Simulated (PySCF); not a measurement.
# Cl₂H₈O₄Tm: ligand-field states

Wanted: ligand-field states for Cl₂H₈O₄Tm.

Computed with PySCF 2.14.0 and routines of our own; the level stands in each step. Atoms count from 0.

### 1 The starting structure

15 atoms, charge 0, states of the metal's open shell are computed; geometry from: model geometry, bond lengths from ionic radii.

### 2 Ligand-field states: state-averaged CASSCF

The job: settings as JSON, then the geometry in Å.

```
{"job": {"kind": "lf", "basis": {"metal": "x2c-TZVPall", "ligand": "x2c-SVPall"}, "nevpt": true}, "charge": 0, "metal": "Tm", "open_shell": "f13"}
Tm     0.000000     0.000000     0.000000
Cl     0.000000     0.000000     2.740000
Cl     0.000000     0.000000    -2.740000
O      2.430000     0.000000     0.000000
H      3.005000     0.775000     0.000000
H      3.005000    -0.775000     0.000000
O     -2.430000     0.000000     0.000000
H     -3.005000     0.775000     0.000000
H     -3.005000    -0.775000     0.000000
O      0.000000     2.430000     0.000000
H      0.000000     3.005000     0.775000
H      0.000000     3.005000    -0.775000
O     -0.000000    -2.430000     0.000000
H     -0.000000    -3.005000     0.775000
H     -0.000000    -3.005000    -0.775000
```

Method: state-averaged CASSCF of the metal f shell, SC-NEVPT2 on the averaged canonical orbitals, state-interaction spin-orbit coupling.

On the command line:

```console
> OMP_NUM_THREADS=1 python lf_run.py task.json out
```

The driver reads the jobs from task.json and runs them one after another.

Standard output:

```text
basis functions 236, electrons 143, active (13e, 7o)
stage 1: DIIS on the effective Fock matrix, level shift 0.30
cycle   1  E = -14782.9001861323  dE = -1.478e+04  max|g| = 4.312e+00
cycle   2  E = -14782.7658365086  dE =  1.343e-01  max|g| = 4.575e+00
cycle   3  E = -14740.5167368046  dE =  4.225e+01  max|g| = 1.264e+01
cycle   4  E = -14789.1719834228  dE = -4.866e+01  max|g| = 3.814e-01
cycle   5  E = -14789.2621894432  dE = -9.021e-02  max|g| = 1.191e-01
cycle   6  E = -14789.2584652209  dE =  3.724e-03  max|g| = 7.517e-02
cycle   7  E = -14789.2951164425  dE = -3.665e-02  max|g| = 3.639e-02
cycle   8  E = -14789.2944817645  dE =  6.347e-04  max|g| = 3.864e-02
cycle   9  E = -14789.2952477029  dE = -7.659e-04  max|g| = 3.067e-02
cycle  10  E = -14789.2969051415  dE = -1.657e-03  max|g| = 1.900e-02
cycle  11  E = -14789.2972640928  dE = -3.590e-04  max|g| = 1.426e-02
cycle  12  E = -14789.2977540466  dE = -4.900e-04  max|g| = 9.178e-03
cycle  13  E = -14789.2978731114  dE = -1.191e-04  max|g| = 8.506e-03
cycle  14  E = -14789.2979516742  dE = -7.856e-05  max|g| = 6.745e-03
cycle  15  E = -14789.2979826798  dE = -3.101e-05  max|g| = 5.364e-03
cycle  16  E = -14789.2980074556  dE = -2.478e-05  max|g| = 4.137e-03
cycle  17  E = -14789.2980220927  dE = -1.464e-05  max|g| = 4.253e-03
cycle  18  E = -14789.2980323927  dE = -1.030e-05  max|g| = 4.091e-03
cycle  19  E = -14789.2980482676  dE = -1.587e-05  max|g| = 3.473e-03
cycle  20  E = -14789.2980604086  dE = -1.214e-05  max|g| = 2.185e-03
cycle  21  E = -14789.2980609154  dE = -5.068e-07  max|g| = 2.572e-03
cycle  22  E = -14789.2980574931  dE =  3.422e-06  max|g| = 2.563e-03
cycle  23  E = -14789.2980545130  dE =  2.980e-06  max|g| = 2.509e-03
cycle  24  E = -14789.2980509926  dE =  3.520e-06  max|g| = 2.434e-03
cycle  25  E = -14789.2980533727  dE = -2.380e-06  max|g| = 2.142e-03
cycle  26  E = -14789.2980526265  dE =  7.461e-07  max|g| = 2.226e-03
stage 2: quasi-Newton rotations from the point of smallest gradient
cycle  28  E = -14789.2980826786  dE = -2.931e-05  max|g| = 4.508e-04
cycle  29  E = -14789.2980827991  dE = -1.204e-07  max|g| = 7.554e-05
cycle  31  E = -14789.2980828016  dE = -2.523e-09  max|g| = 2.005e-05
cycle  32  E = -14789.2980828024  dE = -7.767e-10  max|g| = 3.677e-06
converged average energy = -14789.2980828024

 mult deg   label        CASSCF/cm-1   NEVPT2/cm-1
   2   1   2B1u                0.0           0.0
   2   1   2B3u               34.7          36.4
   2   1   2B2u              167.1         183.6
   2   1   2B1u              409.3         515.5
   2   1   2Au               442.8         537.8
   2   1   2B3u              562.1         632.8
   2   1   2B2u              620.0         749.0

spin-orbit levels / cm-1
      0.00  x2  2B1u 0.53 2B3u 0.43 2B2u 0.04
    242.28  x2  2B2u 0.53 2B1u 0.21 2B3u 0.13
    523.90  x2  2Au 0.48 2B1u 0.35 2B3u 0.12
    653.38  x2  2B2u 0.51 2B3u 0.44
   8764.18  x2  2B1u 0.42 2B3u 0.36 2B2u 0.17
   9094.88  x2  2B1u 0.43 2B2u 0.25 2Au 0.25
   9341.46  x2  2B2u 0.41 2B3u 0.41 2Au 0.17
```

It took 99 s on 1 thread of Arm Neoverse N1, shared host; peak memory 0.69 GiB.

Warnings kept with the result: spin Hamiltonian not valid, low-lying orbital states.

In short:

```tsv
quantity	value
spin-orbit constant ζ	2488 cm⁻¹
```

Powder susceptibility:

```tsv
T (K)	χT (cm³ K/mol)	μ(eff)
2	1.731	3.72
5	1.744	3.73
10	1.766	3.76
20	1.810	3.80
30	1.853	3.85
50	1.939	3.94
75	2.039	4.04
100	2.123	4.12
150	2.248	4.24
200	2.332	4.32
250	2.391	4.37
300	2.432	4.41
```

The fields below are evaluated on a grid from the run's orbitals.

The spin density lies nearest to Tm0 100 %.

### 3 Ligand-field states: state-averaged CASSCF (basis ANO-RCC-VDZP)

Settings changed since step 2:

```diff
@@ -1,2 +1,2 @@
-{"job": {"kind": "lf", "basis": {"metal": "x2c-TZVPall", "ligand": "x2c-SVPall"}, "nevpt": true}, "charge": 0, "metal": "Tm", "open_shell": "f13"}
+{"job": {"kind": "lf", "basis": "ANO-RCC-VDZP", "nevpt": true}, "charge": 0, "metal": "Tm", "open_shell": "f13"}
 Tm     0.000000     0.000000     0.000000
```

With the program's defaults for keys left out, this is: state-averaged CASSCF of the metal f shell, SC-NEVPT2 on the averaged canonical orbitals, state-interaction spin-orbit coupling.

Standard output:

```text
basis functions 200, electrons 143, active (13e, 7o)
stage 1: DIIS on the effective Fock matrix, level shift 0.30
cycle   1  E = -14778.3455550760  dE = -1.478e+04  max|g| = 6.842e+00
cycle   2  E = -14745.6443634100  dE =  3.270e+01  max|g| = 8.929e+00
cycle   3  E = -14446.5805295552  dE =  2.991e+02  max|g| = 2.777e+01
cycle   4  E = -14786.7061776790  dE = -3.401e+02  max|g| = 4.071e+00
cycle   5  E = -14789.3545126904  dE = -2.648e+00  max|g| = 5.084e-01
cycle   6  E = -14789.6480760012  dE = -2.936e-01  max|g| = 1.290e-01
cycle   7  E = -14789.6038519501  dE =  4.422e-02  max|g| = 1.119e-01
cycle   8  E = -14789.6851977756  dE = -8.135e-02  max|g| = 4.441e-02
cycle   9  E = -14789.6824076875  dE =  2.790e-03  max|g| = 5.013e-02
cycle  10  E = -14789.6890268690  dE = -6.619e-03  max|g| = 2.938e-02
cycle  11  E = -14789.6860862536  dE =  2.941e-03  max|g| = 4.306e-02
cycle  12  E = -14789.6856082708  dE =  4.780e-04  max|g| = 4.243e-02
cycle  13  E = -14789.6886698899  dE = -3.062e-03  max|g| = 3.618e-02
cycle  14  E = -14789.6904826953  dE = -1.813e-03  max|g| = 1.884e-02
cycle  15  E = -14789.6907572794  dE = -2.746e-04  max|g| = 1.395e-02
stage 2: quasi-Newton rotations from the point of smallest gradient
cycle  17  E = -14789.6916290260  dE = -8.717e-04  max|g| = 5.810e-03
cycle  19  E = -14789.6916363633  dE = -7.337e-06  max|g| = 2.938e-03
cycle  20  E = -14789.6916396416  dE = -3.278e-06  max|g| = 2.715e-04
cycle  21  E = -14789.6916397097  dE = -6.810e-08  max|g| = 6.700e-05
cycle  22  E = -14789.6916397170  dE = -7.285e-09  max|g| = 1.509e-05
cycle  23  E = -14789.6916397173  dE = -3.456e-10  max|g| = 4.440e-06
converged average energy = -14789.6916397173

 mult deg   label        CASSCF/cm-1   NEVPT2/cm-1
   2   1   2B1u                0.0           0.0
   2   1   2B3u               30.0          48.8
   2   1   2B2u              149.0         176.2
   2   1   2Au               421.4         467.2
   2   1   2B1u              383.9         469.7
   2   1   2B3u              515.9         584.8
   2   1   2B2u              565.8         684.8

spin-orbit levels / cm-1
      0.00  x2  2B1u 0.53 2B3u 0.42 2B2u 0.05
    220.60  x2  2B2u 0.52 2B1u 0.21 2B3u 0.14
    462.69  x2  2Au 0.48 2B1u 0.35 2B3u 0.11
    591.40  x2  2B2u 0.51 2B3u 0.45
   8749.24  x2  2B1u 0.42 2B3u 0.36 2B2u 0.17
   9036.17  x2  2B1u 0.43 2B2u 0.25 2Au 0.25
   9263.55  x2  2B2u 0.41 2B3u 0.41 2Au 0.16
```

It took 1.9 min on 1 thread of Arm Neoverse N1, shared host; peak memory 0.68 GiB.

Warnings kept with the result: spin Hamiltonian not valid, low-lying orbital states.

In short:

```tsv
quantity	value
spin-orbit constant ζ	2484 cm⁻¹
```

Powder susceptibility:

```tsv
T (K)	χT (cm³ K/mol)	μ(eff)
2	1.698	3.69
20	1.788	3.78
100	2.138	4.13
300	2.451	4.43
```

### 4 Ligand-field states: state-averaged CASSCF (stretch 1.3)

The job: settings as JSON, then the geometry in Å.

```
{"job": {"kind": "lf", "basis": {"metal": "x2c-TZVPall", "ligand": "x2c-SVPall"}, "nevpt": true, "max_cycle": 78}, "charge": 0, "metal": "Tm", "open_shell": "f13"}
Tm     0.000000     0.000000     0.000000
Cl     0.000000     0.000000     3.562000
Cl     0.000000     0.000000    -3.562000
O      3.159000     0.000000     0.000000
H      3.906500     1.007500     0.000000
H      3.906500    -1.007500     0.000000
O     -3.159000     0.000000     0.000000
H     -3.906500     1.007500     0.000000
H     -3.906500    -1.007500     0.000000
O      0.000000     3.159000     0.000000
H      0.000000     3.906500     1.007500
H      0.000000     3.906500    -1.007500
O     -0.000000    -3.159000     0.000000
H     -0.000000    -3.906500     1.007500
H     -0.000000    -3.906500    -1.007500
```

Method: state-averaged CASSCF of the metal f shell, SC-NEVPT2 on the averaged canonical orbitals, state-interaction spin-orbit coupling.

Standard output:

```text
basis functions 236, electrons 143, active (13e, 7o)
stage 1: DIIS on the effective Fock matrix, level shift 0.30
cycle   1  E = -14783.7775578662  dE = -1.478e+04  max|g| = 4.022e+00
cycle   2  E = -14783.7417437348  dE =  3.581e-02  max|g| = 4.106e+00
cycle   3  E = -14763.7456755555  dE =  2.000e+01  max|g| = 9.994e+00
cycle   4  E = -14788.5676255803  dE = -2.482e+01  max|g| = 5.846e-01
cycle   5  E = -14788.6602918337  dE = -9.267e-02  max|g| = 9.144e-02
cycle   6  E = -14788.6918904551  dE = -3.160e-02  max|g| = 6.124e-02
cycle   7  E = -14788.7114438123  dE = -1.955e-02  max|g| = 2.797e-02
cycle   8  E = -14788.7088823994  dE =  2.561e-03  max|g| = 5.482e-02
cycle   9  E = -14788.7178562081  dE = -8.974e-03  max|g| = 9.983e-03
cycle  10  E = -14788.6837512934  dE =  3.410e-02  max|g| = 7.455e-02
cycle  11  E = -14788.5815543082  dE =  1.022e-01  max|g| = 1.423e-01
cycle  12  E = -14788.4680258426  dE =  1.135e-01  max|g| = 2.638e-01
cycle  13  E = -14788.4100245127  dE =  5.800e-02  max|g| = 3.268e-01
cycle  14  E = -14788.3867735308  dE =  2.325e-02  max|g| = 3.517e-01
cycle  15  E = -14788.3748188727  dE =  1.195e-02  max|g| = 3.637e-01
stage 2: quasi-Newton rotations from the point of smallest gradient
cycle  17  E = -14788.7184335644  dE = -5.774e-04  max|g| = 9.818e-03
cycle  18  E = -14788.7184465255  dE = -1.296e-05  max|g| = 1.326e-02
cycle  19  E = -14788.7185093451  dE = -6.282e-05  max|g| = 6.805e-04
cycle  20  E = -14788.7185111304  dE = -1.785e-06  max|g| = 2.293e-04
cycle  21  E = -14788.7185113585  dE = -2.281e-07  max|g| = 7.202e-05
cycle  22  E = -14788.7185113711  dE = -1.262e-08  max|g| = 6.079e-05
cycle  23  E = -14788.7185113736  dE = -2.419e-09  max|g| = 1.228e-05
cycle  24  E = -14788.7185113737  dE = -1.783e-10  max|g| = 1.762e-06
converged average energy = -14788.7185113737

 mult deg   label        CASSCF/cm-1   NEVPT2/cm-1
   2   1   2B1u                0.0           0.0
   2   1   2B3u               66.1          77.8
   2   1   2B2u               94.9         109.8
   2   1   2B1u              267.4         306.9
   2   1   2Au               294.8         339.1
   2   1   2B3u              523.2         584.5
   2   1   2B2u              526.5         591.3

spin-orbit levels / cm-1
      0.00  x2  2B1u 0.57 2B3u 0.28 2B2u 0.14
    122.50  x2  2B2u 0.43 2B3u 0.29 2B1u 0.17
    326.16  x2  2Au 0.46 2B1u 0.40 2B3u 0.07
    555.89  x2  2B2u 0.50 2B3u 0.50
   8749.86  x2  2B1u 0.42 2B3u 0.32 2B2u 0.26
   8951.43  x2  2B1u 0.38 2Au 0.35 2B2u 0.17
   9238.91  x2  2B2u 0.43 2B3u 0.43 2Au 0.08
```

Wall time 75 s (1 thread of Arm Neoverse N1, shared host); peak memory 0.76 GiB.

It converged, yet the result is unsound: all coordinates were scaled by 1.3.

### 5 The runs side by side

From the NEVPT2 states (cm⁻¹; the spread is that of the fitted one-electron ligand-field levels):

```tsv
step	setting	ground state	next state	orbital spread	ζ	μ(eff), 300 K
2	as given	2B1u	2B3u at 36	749	2488	4.41
3	basis ANO-RCC-VDZP	2B1u	2B3u at 49	685	2484	4.43
```

### 6 Summary of results

| quantity | value |
| --- | --- |
| spin-orbit constant ζ (step 2, state-averaged CASSCF) | 2488 cm⁻¹ |
| ground multiplicity, μ(eff) at 300 K (step 2, 6 donors at 2.43 to 2.74 Å) | 2, 4.41 μB |
| ground multiplicity, μ(eff) at 300 K (step 3, 6 donors at 2.43 to 2.74 Å) | 2, 4.43 μB |
| runs | 0 failed, 1 ended on unsound input |

**Reading.** In step 2, χT goes from 1.73 at 2 K to 2.43 cm³ K/mol at 300 K, as higher levels fill or mix in. The spread of the ligand-field levels runs from 685 cm⁻¹ (basis ANO-RCC-VDZP) to 749 cm⁻¹ (as given); μ(eff) at 300 K: 4.41 to 4.43 μB.
